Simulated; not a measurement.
# AuBr: the cost of one run

Computed with an electronic-structure code (DFT PBE, scalar-relativistic, plane waves, PAW, unless a step's input says otherwise).

### Step 1. Starting point

It takes space group I4_1/amd (No. 141, tetragonal). The conventional cell has a = 6.940 Å, b = 6.940 Å, c = 9.252 Å, α = 90.00°, β = 90.00°, γ = 90.00°. Au (site symmetry 2/m) is surrounded by 2 Br at 2.40 Å. Br (site symmetry 2mm) has 2 Au at 2.40 Å in its first shell of neighbours.

As a file:

```
Au Br
1.0
    -3.47000    3.47000    4.62600
     3.47000   -3.47000    4.62600
     3.47000    3.47000   -4.62600
Au Br
4 4
Direct
  0.87500 0.12500 0.75000
  0.87500 0.62500 0.75000
  0.37500 0.12500 0.25000
  0.87500 0.12500 0.25000
  0.30500 0.30500 0.00000
  0.05500 0.55500 0.50000
  0.44500 0.94500 0.50000
  0.69500 0.69500 0.00000
```

The structure comes from the Crystallography Open Database.

### Step 2. The base run

Input file input.yaml:

```yaml
crystal:
  lattice:
    - [-3.47, 3.47, 4.626]
    - [3.47, -3.47, 4.626]
    - [3.47, 3.47, -4.626]
  atoms:
    - { symbol: Au, position: [0.875, 0.125, 0.75] }
    - { symbol: Au, position: [0.875, 0.625, 0.75] }
    - { symbol: Au, position: [0.375, 0.125, 0.25] }
    - { symbol: Au, position: [0.875, 0.125, 0.25] }
    - { symbol: Br, position: [0.305, 0.305, 0.0] }
    - { symbol: Br, position: [0.055, 0.555, 0.5] }
    - { symbol: Br, position: [0.445, 0.945, 0.5] }
    - { symbol: Br, position: [0.695, 0.695, 0.0] }
basis:
  ecutwfc: 420
  fft_grid_basis: typed
kpoints:
  mp_grid: { grid: [6, 6, 6] }
hamiltonian:
  xc: pbe
  pseudopotentials: { kind: paw }
scf:
  occupations: { method: gaussian, width: 0.05 }
output:
  forces: true
  stress: true
  eigenvalues: true
  bader: true
  write_density: true
  volumetric_format: npy
  elf: true
```

Run with:

```bash
> dft run input.yaml --threads 2 --pin off --max-ram 4096MiB --backend cpu --events-out ev --progress --plain --runs-dir out
```

**Question.** How long does this run take on 2 threads of Intel Xeon at 2.50GHz (Skylake/Cascade Lake), shared host, and how much memory does it need?

About 1.8 min, with a peak of 0.69 GiB.
